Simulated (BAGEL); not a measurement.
# CH3F2OSi (SMILES FC(F)O[SiH2]) at UHF/def2-SVP (density fitting with qzvpp-jkfit)

What is the energy change on altering one bond length of CH3F2OSi at UHF/def2-SVP (density fitting with qzvpp-jkfit)? 

The calculation is run with BAGEL 1.2.2.

2 further runs of the same task are left out: 2 set aside as unsound or not needed.

### Step 1. Starting point

CH3F2OSi has 8 atoms, charge 0, and is taken as a doublet. SMILES: `FC(F)O[SiH2]`. Geometry: relaxed at GFN2-xTB. This is one conformer, not always the lowest.

Bond lengths: F1–C2 1.360 Å, C2–F3 1.359 Å, C2–O4 1.318 Å, O4–Si5 1.671 Å, C2–H6 1.102 Å, Si5–H7 1.453 Å, Si5–H8 1.452 Å. Angles: F1–C2–F3 104.3°, F1–C2–O4 112.2°, F3–C2–O4 112.2°, C2–O4–Si5 124.6°, F1–C2–H6 107.9°, F3–C2–H6 107.8°, O4–C2–H6 112.0°, O4–Si5–H7 109.3°, O4–Si5–H8 109.3°, H7–Si5–H8 117.0°.

### Step 2. A single-point energy at UHF/def2-SVP (density fitting with qzvpp-jkfit)

File job.json:

```json
{ "bagel" : [

{
  "title" : "molecule",
  "basis" : "svp",
  "df_basis" : "qzvpp-jkfit",
  "angstrom" : "true",
  "geometry" : [
    { "atom" : "F", "xyz" : [   -0.742380,   -0.027610,    1.508330 ] },
    { "atom" : "C", "xyz" : [    0.495760,   -0.074510,    0.948240 ] },
    { "atom" : "F", "xyz" : [    0.843410,    1.230120,    0.789810 ] },
    { "atom" : "O", "xyz" : [    0.501220,   -0.733530,   -0.192590 ] },
    { "atom" : "Si", "xyz" : [   -0.428250,   -0.335170,   -1.522540 ] },
    { "atom" : "H", "xyz" : [    1.184090,   -0.518660,    1.685840 ] },
    { "atom" : "H", "xyz" : [   -1.833240,   -0.506560,   -1.195530 ] },
    { "atom" : "H", "xyz" : [   -0.020600,    0.965910,   -2.021550 ] }
  ]
},
{ "title" : "uhf", "nopen" : 1 },
{ "title" : "print", "file" : "orbitals.molden", "orbitals" : "true" }

]}
```

Command:

```
$ BAGEL_NUM_THREADS=1 BAGEL job.json > job.out
```

What it wrote:

```text
* using 1 threads per process

  ===============================================================
  ===============================================================

  *** Geometry ***

  { "atom" : "F", "xyz" : [     -1.402895,     -0.052175,      2.850331 ] },
  { "atom" : "C", "xyz" : [      0.936851,     -0.140803,      1.791914 ] },
  { "atom" : "F", "xyz" : [      1.593814,      2.324590,      1.492525 ] },
  { "atom" : "O", "xyz" : [      0.947169,     -1.386171,     -0.363942 ] },
  { "atom" : "Si", "xyz" : [     -0.809275,     -0.633380,     -2.877184 ] },
  { "atom" : "H", "xyz" : [      2.237606,     -0.980125,      3.185776 ] },
  { "atom" : "H", "xyz" : [     -3.464322,     -0.957260,     -2.259224 ] },
  { "atom" : "H", "xyz" : [     -0.038928,      1.825305,     -3.820176 ] },

  Number of auxiliary basis functions:      488

  Since a DF basis is specified, we compute 2- and 3-index integrals:
    o Being stored without compression. Storage requirement is 0.031 GB

  Number of basis functions:       89
  Number of electrons      :       49

    * METHOD: MOLECULE                             0.20

  *** Open-shell HF ***

  === Nuclear Repulsion ===
   244.8751470763

      * DIIS with orbital gradients will be used.

  === UHF iteration (svp) ===
      0       -601.69657989          0.03805912           0.12
      1       -601.87209948          0.02327051           0.12
      2       -601.91971750          0.01323247           0.12
      3       -601.94299724          0.00091357           0.12
      4       -601.94338747          0.00021761           0.12
      5       -601.94341234          0.00010455           0.12
      6       -601.94341995          0.00003331           0.12
      7       -601.94342143          0.00001229           0.12
      8       -601.94342170          0.00000500           0.12
      9       -601.94342178          0.00000154           0.12
     10       -601.94342179          0.00000066           0.12
     11       -601.94342179          0.00000031           0.12
     12       -601.94342179          0.00000013           0.12
     13       -601.94342179          0.00000007           0.12
     14       -601.94342179          0.00000003           0.12
     15       -601.94342179          0.00000001           0.12
    * SCF iteration converged.

    * S^2 (UHF) is 0.7527

    * Permanent dipole moment:
           (   -0.107599,     0.362746,     0.390973) a.u.

    * METHOD: UHF                                  2.03

    * METHOD: PRINT                                0.01

  ===============================================================
```

Wall time 2.4 s (1 thread of Arm Neoverse V2, shared host); peak memory 0.13 GiB.

### Step 3. The distorted shape, same level

File job.json:

```json
{ "bagel": [

{
  "title": "molecule",
  "basis": "svp",
  "df_basis": "qzvpp-jkfit",
  "angstrom": "true",
  "geometry": [
    { "atom": "F", "xyz": [   -1.231569,   -1.588934,    2.107153 ] },
    { "atom": "C", "xyz": [    0.006571,   -1.635834,    1.547063 ] },
    { "atom": "F", "xyz": [    0.354221,   -0.331204,    1.388633 ] },
    { "atom": "O", "xyz": [    0.012031,   -2.294854,    0.406233 ] },
    { "atom": "Si", "xyz": [   -0.917439,   -1.896494,   -0.923717 ] },
    { "atom": "H", "xyz": [    0.694901,   -2.079984,    2.284663 ] },
    { "atom": "H", "xyz": [   -2.322429,   -2.067884,   -0.596707 ] },
    { "atom": "H", "xyz": [   -0.020600,    0.965910,   -2.021550 ] }
  ]
},
{
  "title": "uhf",
  "nopen": 1
},
{
  "title": "print",
  "file": "orbitals.molden",
  "orbitals": "true"
}

]}
```

Command:

```
$ BAGEL_NUM_THREADS=1 BAGEL job.json > job.out
```

What it wrote:

```text
* using 1 threads per process

  ===============================================================
  ===============================================================

  *** Geometry ***

  { "atom" : "F", "xyz" : [     -2.327328,     -3.002650,      3.981942 ] },
  { "atom" : "C", "xyz" : [      0.012417,     -3.091278,      2.923525 ] },
  { "atom" : "F", "xyz" : [      0.669381,     -0.625885,      2.624136 ] },
  { "atom" : "O", "xyz" : [      0.022735,     -4.336646,      0.767669 ] },
  { "atom" : "Si", "xyz" : [     -1.733708,     -3.583854,     -1.745572 ] },
  { "atom" : "H", "xyz" : [      1.313173,     -3.930600,      4.317387 ] },
  { "atom" : "H", "xyz" : [     -4.388755,     -3.907734,     -1.127613 ] },
  { "atom" : "H", "xyz" : [     -0.038928,      1.825305,     -3.820176 ] },

  Number of auxiliary basis functions:      488

  Since a DF basis is specified, we compute 2- and 3-index integrals:
    o Being stored without compression. Storage requirement is 0.031 GB

  Number of basis functions:       89
  Number of electrons      :       49

    * METHOD: MOLECULE                             0.19

  *** Open-shell HF ***

  === Nuclear Repulsion ===
   240.4488759476

      * DIIS with orbital gradients will be used.

  === UHF iteration (svp) ===
      0       -601.49062958          0.03893543           0.12
      1       -601.72257544          0.02387690           0.12
      2       -601.79832916          0.01356429           0.12
      3       -601.83141207          0.00178242           0.12
      4       -601.84033149          0.00067408           0.12
      5       -601.84207333          0.00028902           0.12
      6       -601.84267889          0.00016718           0.12
      7       -601.84314130          0.00011585           0.12
      8       -601.84359464          0.00009161           0.12
      9       -601.84416552          0.00006733           0.12
     10       -601.84444692          0.00004951           0.12
     11       -601.84457968          0.00003153           0.12
     12       -601.84461857          0.00001296           0.13
     13       -601.84462252          0.00000569           0.13
     14       -601.84462319          0.00000241           0.13
     15       -601.84462329          0.00000145           0.13
     16       -601.84462331          0.00000099           0.12
     17       -601.84462331          0.00000065           0.12
     18       -601.84462332          0.00000042           0.12
     19       -601.84462332          0.00000025           0.13
     20       -601.84462332          0.00000017           0.14
     21       -601.84462332          0.00000010           0.13
     22       -601.84462332          0.00000005           0.13
     23       -601.84462332          0.00000003           0.12
     24       -601.84462332          0.00000002           0.12
     25       -601.84462332          0.00000001           0.12
    * SCF iteration converged.

    * S^2 (UHF) is 1.1794

    * Permanent dipole moment:
           (   -0.044571,     0.477288,     0.068745) a.u.

    * METHOD: UHF                                  3.38

    * METHOD: PRINT                                0.01

  ===============================================================
```

It took 3.9 s on 1 thread of Arm Neoverse V2, shared host; peak memory 0.13 GiB.

### Step 4. Outcome

At UHF/def2-SVP (density fitting with qzvpp-jkfit):

```
                                                          quantity          value
                                         first shape: total energy  -601.94342 Eh
                                        first shape: dipole moment         1.38 D
                                                 first shape: ⟨S²⟩          0.753
                                     distorted shape: total energy  -601.84462 Eh
                                    distorted shape: dipole moment         1.23 D
                                             distorted shape: ⟨S²⟩          1.179
energy change with the Si5–H8 bond stretched from 1.452 to 3.194 Å       2.688 eV
```

What this shows: With the Si5–H8 bond stretched from 1.452 to 3.194 Å the energy rises by 2.69 eV (62 kcal/mol). The first shape isn't relaxed at this level, so the change isn't measured from a minimum. ⟨S²⟩ (distorted shape) is 1.18 where a pure doublet has 0.75: the reference is spin-contaminated.
